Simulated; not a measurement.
# Hf: what a guessed cell relaxes into

Where does this trial cell of Hf go when cell and atoms are let free?

Method: DFT PBE, scalar-relativistic, plane waves, PAW.

### 1 The structure to begin with

The structure is tetragonal, space group P4/mmm (No. 123). The conventional cell has a = 2.883 Å, b = 2.883 Å, c = 14.000 Å, α = 90.00°, β = 90.00°, γ = 90.00°. Hf (site symmetry 4/mmm) has 4 Hf at 2.88 Å as nearest neighbours.

As a file:

```cif
data_structure
_symmetry_space_group_name_H-M 'P4/mmm'
_symmetry_Int_Tables_number 123
_cell_length_a 2.8825
_cell_length_b 2.8825
_cell_length_c 14.0000
_cell_angle_alpha 90.000
_cell_angle_beta 90.000
_cell_angle_gamma 90.000
_cell_volume 116.33
loop_
_atom_site_label
_atom_site_type_symbol
_atom_site_symmetry_multiplicity
_atom_site_Wyckoff_symbol
_atom_site_fract_x
_atom_site_fract_y
_atom_site_fract_z
_atom_site_occupancy
Hf1 Hf 1 b 0.00000 0.00000 0.50000 1
```

Recipe of the guess: random sheet by layer group and Wyckoff sites. Lengths come from tabulated atomic sizes and are only a guess.

It is a sheet, periodic along a and b, with vacuum along c; volumes and pressures of the box carry no meaning, and space groups named for it are those of the box.

### 2 Probe: one point on a coarse mesh

Contents of input.yaml:

```yaml
crystal:
  lattice:
    - [2.882531, 0.0, 0.0]
    - [0.0, 2.882531, 0.0]
    - [0.0, 0.0, 14.0]
  atoms:
    - { symbol: Hf, position: [0.0, 0.0, 0.5] }
  periodic: [true, true, false]
basis:
  ecutwfc: 420
kpoints:
  mp_grid: { grid: [6, 6, 1] }
hamiltonian:
  xc: pbe
scf:
  occupations: { method: gaussian, width: 0.1 }
  lower_state_search: "off"
output:
  forces: true
  stress: true
  eigenvalues: true
```

The run is started by

```sh
> dft run input.yaml --threads 1 --pin off --max-ram 2048MiB --backend cpu --events-out ev --progress --plain --runs-dir out
```

Output (excerpt; [...] marks lines left out):

```text
Warning: crystal.periodic: the lattice vector that does not repeat stood 0.000° off the slab's normal, 14.000 Å along it as the deck builds it. The run solves the slab on a vector along the normal, 23.800 Å long, with every atom where it was (on the deck's vector they left 14.00 Å outside [...]
Warning: RAYON_NUM_THREADS=1 ignored (pool sized by the plan → 1); use --threads N
[...]
Pseudopotentials: kind: paw
Pseudopotential: Hf, paw, valence charge 26, recommended cutoff 420 eV (normal), Hf.paw
Functional definition: PBE
[...]
Crystal: 1 atoms, lattice volume = 197.754 Å³
Basis set: ecut = 420 eV, 3851 PW (Γ), exchange–correlation on 40×40×320 points (8 copies of the dense FFT grid, shifted against one another)
Bands: 17, of which v1, the nominal top of the filled ones, is band 13 counted from 1 (12 counted from 0)
Symmetry: 16 space group operations
Space group: P4/mmm (ITA 123), of the structure as read, at distance tolerance 5.8e-5 Å
k-points: 10 of 36
[...]
SCF iter   1: F=—  HF=-15718.807327 eV  |F-HF|=—  |Δ(HF+E_count)|=         —  Δρ=3.32e-3  dr2=6.18e-2  ethr=1.77e-3  ⟨swp⟩=8.4  Hψ=1077  notcnv=0
[...]
SCF iter   9: F=-15718.799135 eV  HF=-15718.799135 eV  |F-HF|=8.76e-8  |Δ(HF+E_count)|=   9.24e-7  Δρ=4.17e-6  dr2=2.67e-8  ethr=3.85e-10  ⟨swp⟩=10.9  Hψ=1029  notcnv=0
[...]
SCF converged after 9 iterations
Free energy (F): -15718.799135 eV
[...]
E sigma→0 (E₀):  -15718.784677 eV
Entropy (-TS):   -0.028916 eV (-28.916 meV/atom)
Fermi energy:    -3.991417 eV
[...]
--- Forces (eV/Å), atoms counted from 1 ---
  atom   1  Hf     0.00000000     0.00000000     0.00000000
[...]
--- 2D stress c σ (N/m, compression-positive) ---
       -1.469058       0.000000       0.000000
        0.000000      -1.469058       0.000000
        0.000000       0.000000       0.000000
  P = ½ c Tr σ = -1.4691 N/m
--- Band table (eV; the first three rows and the last of 10) ---
  k-point 0: bands = ["-66.2290", "-35.1821", "-34.2703", "-34.2703", "-16.2660", "-16.1917", "-16.1917", "-16.1678", "-16.1165", "-16.0440", "-16.0440", "-9.0461", "-5.2640", "-4.2473", "-3.8306", "-0.2651", "-0.0515"]
[...]
```

Wall time 2.2 s (1 thread of AMD EPYC 7R13 (Zen 3), shared host); peak memory 0.42 GiB.

From the probe: largest force 0.00 eV/Å, gap on this mesh none (metal). A guess like this is first relaxed loosely on the coarse mesh.

### 3 A loose first relaxation

input.yaml: that of step 2 with these lines changed.

```diff
@@ -21 +21,6 @@
   eigenvalues: true
+relax:
+  adjacent_minimum: "off"
+  f_tol: 0.04
+  max_steps: 70
+  cell: { stress_2d_tol: 0.16 }
```

The run is started by

```sh
> dft run input.yaml --threads 1 --pin off --max-ram 2048MiB --backend cpu --events-out ev --progress --plain --runs-dir out
```

Output:

```text
Warning: crystal.periodic: the lattice vector that does not repeat stood 0.000° off the slab's normal, 14.000 Å along it as the deck builds it. The run solves the slab on a vector along the normal, 23.800 Å long, with every atom where it was (on the deck's vector they left 14.00 Å outside them, and the widest stretch free of ions among them is 0.00 Å). A fractional position that the run reports is one of the run's cell, which starts as this one, and not of the deck's: it goes into a deck with that cell's vectors. The slab on that cell runs as it stands in a deck that lists each atom with its symbol and moment, types crystal.periodic and leaves out crystal.checkpoint, crystal.saddle_side, crystal.structure_sha256, crystal.space_group, crystal.setting, crystal.reduce_to_primitive, crystal.supercell, crystal.defects and each atom's wyckoff. Where those keys changed the vectors of the plane, lay the indices of each lattice_plane and lattice_line anew on these rows. Along the normal they count this vector already. An outside_sphere can name other atoms there (type this run's as sites). In the order of the run's atom list the slab is: crystal.lattice: [[2.882531, 0.0, 0.0], [0.0, 2.882531, 0.0], [0.0, 0.0, 23.8]]; position: [0.0, 0.0, 0.2941176470588235];
Warning: RAYON_NUM_THREADS=1 ignored (pool sized by the plan → 1); use --threads N
crystal.periodic: the lattice vector that does not repeat stood 0.000° off the slab's normal, 14.000 Å along it as the deck builds it. The run solves the slab on a vector along the normal, 23.800 Å long, with every atom where it was (on the deck's vector they left 14.00 Å outside them, and the widest stretch free of ions among them is 0.00 Å). A fractional position that the run reports is one of the run's cell, which starts as this one, and not of the deck's: it goes into a deck with that cell's vectors. The slab on that cell runs as it stands in a deck that lists each atom with its symbol and moment, types crystal.periodic and leaves out crystal.checkpoint, crystal.saddle_side, crystal.structure_sha256, crystal.space_group, crystal.setting, crystal.reduce_to_primitive, crystal.supercell, crystal.defects and each atom's wyckoff. Where those keys changed the vectors of the plane, lay the indices of each lattice_plane and lattice_line anew on these rows. Along the normal they count this vector already. An outside_sphere can name other atoms there (type this run's as sites). In the order of the run's atom list the slab is: crystal.lattice: [[2.882531, 0.0, 0.0], [0.0, 2.882531, 0.0], [0.0, 0.0, 23.8]]; position: [0.0, 0.0, 0.2941176470588235];
Engine: dft, x86_64-unknown-linux-gnu
[... 3 set-up lines as earlier in the session ...]
  parameter kappa = 0.804
  parameter beta = 0.06672455060314922
  exchange = pbe_x(kappa = kappa, mu = beta*pi^2/3)
  correlation = pbe_c(beta = beta)
Crystal: 1 atoms, lattice volume = 197.754 Å³
Basis set: ecut = 420 eV, 3851 PW (Γ), exchange–correlation on 40×40×320 points (8 copies of the dense FFT grid, shifted against one another)
Bands: 17, of which v1, the nominal top of the filled ones, is band 13 counted from 1 (12 counted from 0)
[... 2 set-up lines as earlier in the session ...]
k-points: 10 of 36
Non-local potential: Hf, projectors of the file, l = 0: 3, l = 1: 2, l = 2: 2, l = 3: 3
PAW form: soft (Blöchl's): semilocal exchange-correlation on the pseudo side does not see the compensation charge
PAW one-centre angular grid: Hf, 590 points (default); XC on 64 Gauss nodes
Initial density: superposition of atomic densities (neutral atoms: chi_scale 0, normalization atom), corrected by the library's trained network
Initial wavefunctions: pseudopotential atomic-orbital guess
Functional: x = pbe(κ = 0.804, μ = 0.2195149727645171), c = pbe(β = 0.06672455060314922)
SCF iter   1: F=—  HF=-15718.807327 eV  |F-HF|=—  |Δ(HF+E_count)|=         —  Δρ=3.32e-3  dr2=6.18e-2  ethr=1.77e-3  ⟨swp⟩=8.4  Hψ=1077  notcnv=0
preconditioner: auto → LDOS  [insulator: Δε(μ)=0.130 eV  Ē_g=12.133 eV  σ=0.100 eV  W_gap=0.63  n_scr=14 (ndim 8)  ℏωp=11.2 eV  f_vac=0.791  D(μ)=3.55/eV (n_scr^D=12)  ε∞_Penn≈1.9  β→1.0]
SCF iter   2: F=—  HF=-15718.799779 eV  |F-HF|=—  |Δ(HF+E_count)|=   7.55e-3  Δρ=4.20e-3  dr2=5.43e-2  ethr=2.38e-4  ⟨swp⟩=3.2  Hψ=425  notcnv=0
SCF iter   3: F=—  HF=-15718.797701 eV  |F-HF|=—  |Δ(HF+E_count)|=   2.08e-3  Δρ=6.06e-4  dr2=1.55e-3  ethr=2.09e-4  ⟨swp⟩=2.9  Hψ=265  notcnv=0
SCF iter   4: F=—  HF=-15718.798687 eV  |F-HF|=—  |Δ(HF+E_count)|=   9.87e-4  Δρ=2.97e-4  dr2=1.71e-4  ethr=5.98e-6  ⟨swp⟩=3.7  Hψ=372  notcnv=0
SCF iter   5: F=—  HF=-15718.798989 eV  |F-HF|=—  |Δ(HF+E_count)|=   3.02e-4  Δρ=1.92e-4  dr2=5.81e-5  ethr=6.59e-7  ⟨swp⟩=3.3  Hψ=366  notcnv=0
SCF iter   6: F=—  HF=-15718.799119 eV  |F-HF|=—  |Δ(HF+E_count)|=   1.30e-4  Δρ=1.17e-4  dr2=2.27e-5  ethr=2.24e-7  ⟨swp⟩=2.8  Hψ=358  notcnv=0
SCF iter   7: F=—  HF=-15718.799127 eV  |F-HF|=—  |Δ(HF+E_count)|=   7.94e-6  Δρ=5.90e-5  dr2=6.46e-6  ethr=8.72e-8  ⟨swp⟩=2.9  Hψ=352  notcnv=0
SCF iter   8: F=—  HF=-15718.799134 eV  |F-HF|=—  |Δ(HF+E_count)|=   7.24e-6  Δρ=1.34e-5  dr2=3.68e-7  ethr=2.49e-8  ⟨swp⟩=3.5  Hψ=348  notcnv=0
SCF iter   9: F=-15718.799135 eV  HF=-15718.799135 eV  |F-HF|=8.76e-8  |Δ(HF+E_count)|=   9.24e-7  Δρ=4.17e-6  dr2=2.67e-8  ethr=3.85e-10  ⟨swp⟩=10.9  Hψ=1029  notcnv=0
SCF 1 converged in 9 iterations: F = -15718.799135 eV  dr2 = 2.67e-8
relax step   1: F+E_penalty+E_count = -15718.79913506 eV  Δ(F+E_penalty+E_count) = +0.000e0 eV  max|allowed force component| = 0.000e0 eV/Å  Δτ_max = 0.0000 Å  P = -1.469 N/m  Ω = 197.754 Å³  fix = [c, alpha, beta]  reactions: c +0.000 N/m  (9 SCF iters, dr2 threshold 1.00e-7 eV, accepted)
Crystal: 1 atoms, lattice volume = 191.671 Å³
Basis set: ecut = 420 eV, 3763 PW (Γ), exchange–correlation on 40×40×320 points (8 copies of the dense FFT grid, shifted against one another)
Initial density: handed on by an earlier stage of this run
Initial wavefunctions: those handed on with the density
iter 1 solved again at ethr=7.31e-5 eV; its pass at ethr=3.10e-3 eV (dr2=1.90e-2 eV) is discarded
SCF iter   1: F=—  HF=-15718.815563 eV  |F-HF|=—  |Δ(HF+E_count)|=         —  Δρ=1.61e-3  dr2=1.97e-2  ethr=7.31e-5  ⟨swp⟩=2.2  Hψ=1137  notcnv=0
preconditioner: auto → LDOS  [insulator: Δε(μ)=0.104 eV  Ē_g=12.108 eV  σ=0.100 eV  W_gap=0.54  n_scr=14 (ndim 8)  ℏωp=11.4 eV  f_vac=0.793  D(μ)=4.85/eV (n_scr^D=16)  ε∞_Penn≈1.9  β→1.0]
SCF iter   2: F=—  HF=-15718.810663 eV  |F-HF|=—  |Δ(HF+E_count)|=   4.90e-3  Δρ=1.78e-3  dr2=6.62e-3  ethr=7.31e-5  ⟨swp⟩=2.4  Hψ=261  notcnv=0
SCF iter   3: F=—  HF=-15718.812505 eV  |F-HF|=—  |Δ(HF+E_count)|=   1.84e-3  Δρ=3.75e-4  dr2=9.89e-4  ethr=2.55e-5  ⟨swp⟩=2.5  Hψ=227  notcnv=0
SCF iter   4: F=—  HF=-15718.812772 eV  |F-HF|=—  |Δ(HF+E_count)|=   2.67e-4  Δρ=1.66e-4  dr2=6.81e-5  ethr=3.80e-6  ⟨swp⟩=2.8  Hψ=278  notcnv=0
SCF iter   5: F=—  HF=-15718.812826 eV  |F-HF|=—  |Δ(HF+E_count)|=   5.39e-5  Δρ=1.06e-4  dr2=1.71e-5  ethr=2.62e-7  ⟨swp⟩=3.0  Hψ=370  notcnv=0
SCF iter   6: F=—  HF=-15718.812848 eV  |F-HF|=—  |Δ(HF+E_count)|=   2.20e-5  Δρ=4.76e-5  dr2=4.14e-6  ethr=6.59e-8  ⟨swp⟩=3.3  Hψ=379  notcnv=0
SCF iter   7: F=—  HF=-15718.812854 eV  |F-HF|=—  |Δ(HF+E_count)|=   6.21e-6  Δρ=1.98e-5  dr2=5.86e-7  ethr=1.59e-8  ⟨swp⟩=2.8  Hψ=231  notcnv=0
SCF iter   8: F=-15718.812856 eV  HF=-15718.812856 eV  |F-HF|=6.95e-8  |Δ(HF+E_count)|=   1.07e-6  Δρ=6.87e-6  dr2=5.44e-8  ethr=3.85e-10  ⟨swp⟩=7.9  Hψ=1129  notcnv=0
SCF 2 converged in 8 iterations: F = -15718.812856 eV  dr2 = 5.44e-8
relax step   2: F+E_penalty+E_count = -15718.81285558 eV  Δ(F+E_penalty+E_count) = -1.372e-2 eV  max|allowed force component| = 0.000e0 eV/Å  Δτ_max = 0.0000 Å  P = -0.192 N/m  Ω = 191.671 Å³  energy of the carried Pulay correction = +1.717e-4 eV  fix = [c, alpha, beta]  reactions: c +0.000 N/m  (8 SCF iters, dr2 threshold 1.00e-7 eV, accepted)
Crystal: 1 atoms, lattice volume = 190.779 Å³
Basis set: ecut = 420 eV, 3747 PW (Γ), exchange–correlation on 40×40×320 points (8 copies of the dense FFT grid, shifted against one another)
iter 1 solved again at ethr=2.05e-6 eV; its pass at ethr=3.10e-3 eV (dr2=5.33e-4 eV) is discarded
SCF iter   1: F=—  HF=-15718.813116 eV  |F-HF|=—  |Δ(HF+E_count)|=         —  Δρ=2.58e-4  dr2=5.21e-4  ethr=2.05e-6  ⟨swp⟩=3.0  Hψ=1053  notcnv=0
preconditioner: auto → LDOS  [metal: Δε(μ)=0.050 eV  Ē_g=12.110 eV  σ=0.100 eV  W_gap=0.28  n_scr=14 (ndim 8)  ℏωp=11.4 eV  f_vac=0.795  D(μ)=5.75/eV (n_scr^D=36)  β→1.0]
SCF iter   2: F=—  HF=-15718.812968 eV  |F-HF|=—  |Δ(HF+E_count)|=   1.48e-4  Δρ=2.97e-4  dr2=1.86e-4  ethr=2.01e-6  ⟨swp⟩=2.4  Hψ=211  notcnv=0
SCF iter   3: F=—  HF=-15718.813032 eV  |F-HF|=—  |Δ(HF+E_count)|=   6.40e-5  Δρ=6.35e-5  dr2=1.92e-5  ethr=7.16e-7  ⟨swp⟩=2.2  Hψ=236  notcnv=0
SCF iter   4: F=—  HF=-15718.813087 eV  |F-HF|=—  |Δ(HF+E_count)|=   5.54e-5  Δρ=2.62e-5  dr2=1.87e-6  ethr=7.40e-8  ⟨swp⟩=3.2  Hψ=303  notcnv=0
SCF iter   5: F=—  HF=-15718.813090 eV  |F-HF|=—  |Δ(HF+E_count)|=   2.05e-6  Δρ=1.68e-5  dr2=4.11e-7  ethr=7.21e-9  ⟨swp⟩=2.9  Hψ=346  notcnv=0
SCF iter   6: F=—  HF=-15718.813090 eV  |F-HF|=—  |Δ(HF+E_count)|=   4.63e-7  Δρ=7.64e-6  dr2=9.62e-8  ethr=3.55e-10  ⟨swp⟩=10.5  Hψ=1032  notcnv=0
SCF iter   7: F=-15718.813090 eV  HF=-15718.813090 eV  |F-HF|=3.76e-8  |Δ(HF+E_count)|=   1.60e-7  Δρ=3.33e-6  dr2=1.40e-8  ethr=3.55e-10  ⟨swp⟩=6.1  Hψ=731  notcnv=0
SCF 3 converged in 7 iterations: F = -15718.813090 eV  dr2 = 1.40e-8
relax step   3: F+E_penalty+E_count = -15718.81309018 eV  Δ(F+E_penalty+E_count) = -2.346e-4 eV  max|allowed force component| = 0.000e0 eV/Å  Δτ_max = 0.0000 Å  P = +0.014 N/m  Ω = 190.779 Å³  energy of the carried Pulay correction = +1.973e-4 eV  fix = [c, alpha, beta]  reactions: c +0.000 N/m  (7 SCF iters, dr2 threshold 9.24e-8 eV, accepted)
Initial wavefunctions: pseudopotential atomic-orbital guess (no wavefunctions were taken with the density)
iter 1 solved again at ethr=3.71e-8 eV; its pass at ethr=3.10e-3 eV (dr2=9.65e-6 eV) is discarded
SCF iter   1: F=—  HF=-15718.812859 eV  |F-HF|=—  |Δ(HF+E_count)|=         —  Δρ=1.81e-5  dr2=1.05e-7  ethr=3.71e-8  ⟨swp⟩=7.7  Hψ=1961  notcnv=0
preconditioner: auto → LDOS  [metal: Δε(μ)=0.041 eV  Ē_g=12.109 eV  σ=0.100 eV  W_gap=0.23  n_scr=14 (ndim 8)  ℏωp=11.4 eV  f_vac=0.795  D(μ)=5.89/eV (n_scr^D=44)  β→1.0]
SCF iter   2: F=—  HF=-15718.812894 eV  |F-HF|=—  |Δ(HF+E_count)|=   3.49e-5  Δρ=1.86e-5  dr2=7.45e-7  ethr=4.03e-10  ⟨swp⟩=4.4  Hψ=537  notcnv=0
SCF iter   3: F=—  HF=-15718.812893 eV  |F-HF|=—  |Δ(HF+E_count)|=   9.38e-7  Δρ=4.86e-6  dr2=6.52e-8  ethr=4.03e-10  ⟨swp⟩=3.3  Hψ=425  notcnv=0
SCF iter   4: F=—  HF=-15718.812893 eV  |F-HF|=—  |Δ(HF+E_count)|=   6.66e-8  Δρ=1.98e-6  dr2=6.68e-9  ethr=2.51e-10  ⟨swp⟩=3.4  Hψ=327  notcnv=0
SCF iter   5: F=—  HF=-15718.812893 eV  |F-HF|=—  |Δ(HF+E_count)|=   6.65e-9  Δρ=1.06e-6  dr2=1.57e-9  ethr=2.57e-11  ⟨swp⟩=2.6  Hψ=329  notcnv=0
SCF iter   6: F=—  HF=-15718.812893 eV  |F-HF|=—  |Δ(HF+E_count)|=   6.54e-9  Δρ=4.11e-7  dr2=2.79e-10  ethr=6.04e-12  ⟨swp⟩=3.3  Hψ=325  notcnv=0
SCF iter   7: F=-15718.812893 eV  HF=-15718.812893 eV  |F-HF|=1.53e-10  |Δ(HF+E_count)|=   1.05e-9  Δρ=8.59e-8  dr2=4.61e-11  ethr=1.00e-12  ⟨swp⟩=9.1  Hψ=936  notcnv=0
SCF 4 converged in 7 iterations: F = -15718.812893 eV  dr2 = 4.61e-11
relax step   4: F+E_penalty+E_count = -15718.81289283 eV  Δ(F+E_penalty+E_count) = +1.974e-4 eV  max|allowed force component| = 0.000e0 eV/Å  Δτ_max = 0.0000 Å  P = +0.015 N/m  Ω = 190.779 Å³  fix = [c, alpha, beta]  reactions: c +0.000 N/m  stress off target by 1.49e-2 N/m on what of the cell is left free  SCF on the basis re-selected at this cell (its energy is not comparable with the rows above)  (7 SCF iters)
basis re-selected at this cell: Δ(F+E_penalty+E_count) = +1.974e-4 eV, ΔP = +0.000 N/m vs the last step (what re-selecting the basis moved, of the pressure what is left beyond the Pulay correction that the steps carried, after the strain that the cell walked since its last selection, with what the two solves' SCF thresholds leave and, on support functions, any second-order correction that the steps lacked; it is no measure of the basis error at this ecutwfc). This SCF's stress stands 1.49e-2 N/m from its target on what of the cell is left free (relax.cell.stress_2d_tol is 1.60e-1 N/m) and its largest allowed force component is 0.00e0 eV/Å (relax.f_tol is 4.00e-2 eV/Å): within both
SCF converged after 7 iterations
Free energy (F): -15718.812893 eV
Harris-Foulkes:  -15718.812893 eV  (|F-HF|=1.53e-10)
Internal energy: -15718.783461 eV  (E = F + TS)
E sigma→0 (E₀):  -15718.798177 eV
Entropy (-TS):   -0.029431 eV (-29.431 meV/atom)
Fermi energy:    -4.019578 eV
--- Per-component energies (eV) ---
  E_band       = -586.901012
  E_kinetic    = 425.149356
  E_local      = -46409.814152  (includes V_loc(G=0)·N_el)
  E_nonlocal   = -1244.337131
  E_hartree    = 22742.709699
  E_xc         = -298.939794
  E_vxc        = -264.519520  (∫ρ·V_xc dr)
  E_paw        = -6927.966981  (= ΣΔE_a)
  E_vpaw       = 1421.202329  (= ΣTr[D̂ρ^β])
  E_aug_tail   = -0.000001  (compensation charges beyond the density's cutoff)
  E_ewald      = 15994.415543
  E_smearing   = -0.029431  (= −TS)
  E_closure    = 0.000000  (closes the sum)
  Σ components = -15718.812893   (vs F -15718.812893, Δ=0.00e0)
--- Forces (eV/Å), atoms counted from 1 ---
  atom   1  Hf     0.00000000     0.00000000     0.00000000
  max |Σ_I F_I| component: 7.89e-31 eV/Å
--- 2D stress c σ (N/m, compression-positive) ---
        0.014925       0.000000       0.000000
        0.000000       0.014925       0.000000
        0.000000       0.000000       0.000000
  P = ½ c Tr σ = 0.0149 N/m
--- Band table (eV; the first three rows and the last of 10) ---
  k-point 0: bands = ["-66.1457", "-35.0962", "-34.1276", "-34.1276", "-16.1652", "-16.0857", "-16.0857", "-16.0754", "-16.0119", "-15.9511", "-15.9511", "-9.1366", "-5.3847", "-4.3277", "-3.8573", "-0.2651", "-0.0535"]
  k-point 1: bands = ["-66.1255", "-35.0635", "-34.4302", "-34.1018", "-16.1581", "-16.0987", "-16.0824", "-16.0641", "-16.0164", "-15.9781", "-15.9381", "-8.3242", "-4.7538", "-3.9925", "-3.8157", "-0.4721", "0.2221"]
  k-point 2: bands = ["-66.0847", "-34.9998", "-34.9975", "-34.0496", "-16.1469", "-16.1248", "-16.0771", "-16.0361", "-16.0254", "-16.0195", "-15.9094", "-6.6951", "-4.7309", "-3.6377", "-2.2968", "-0.1228", "0.0619"]
  k-point 9: bands = ["-65.9847", "-35.1125", "-35.1125", "-34.8418", "-16.1328", "-16.1328", "-16.1036", "-16.0570", "-15.9833", "-15.9597", "-15.9597", "-6.6078", "-3.6051", "-3.6051", "-0.9948", "2.6318", "2.6318"]
--- Relaxed structure (3 steps of the walk, 3 accepted, 1 SCFs on fresh bases) ---
  F+E_penalty+E_count = -15718.81289283 eV   max|allowed force component| = 0.000e0 eV/Å   (the final SCF, on the basis selected at the relaxed cell)
  cell:  # Å, volume = 190.7795 Å³
    - [2.8312441565301913, -4.287972675884079e-34, 0.0]
    - [-4.287972675884079e-34, 2.8312441565301913, 0.0]
    - [0.0, 0.0, 23.8]
  atoms:
    - { symbol: Hf, position: [0.0, 0.0, 0.29411764705882354] }
```

Wall time 8.2 s (1 thread of AMD EPYC 7R13 (Zen 3), shared host); peak memory 0.41 GiB.

Step by step:

| step | energy from step 1 (eV/cell) | largest force component (eV/Å) | area (Å²) |
| --- | --- | --- | --- |
| 1 | 0.0000 | 0.0000 | 8.309 |
| 2 | -0.0137 | 0.0000 | 8.053 |
| 3 | -0.0140 | 0.0000 | 8.016 |
| 4 | -0.0138 | 0.0000 | 8.016 |

Step 1 is the start. The plane-wave basis is chosen anew at step 4, where the geometry repeats and the energy can jump. The program itself set the box along c to 23.8 Å, to cut off the images.

|  | before | after |
| --- | --- | --- |
| a (Å) | 2.883 | 2.831 |
| b (Å) | 2.883 | 2.831 |
| γ (°) | 90.0 | 90.0 |
| area (Å²/atom) | 8.31 | 8.02 |
| thickness between outermost nuclei (Å) | 0.00 | 0.00 |
| shortest distance (Å) | 2.883 | 2.831 |
| layer group | p4/mmm (No. 61) | p4/mmm (No. 61) |

[end of part 1 of 2]
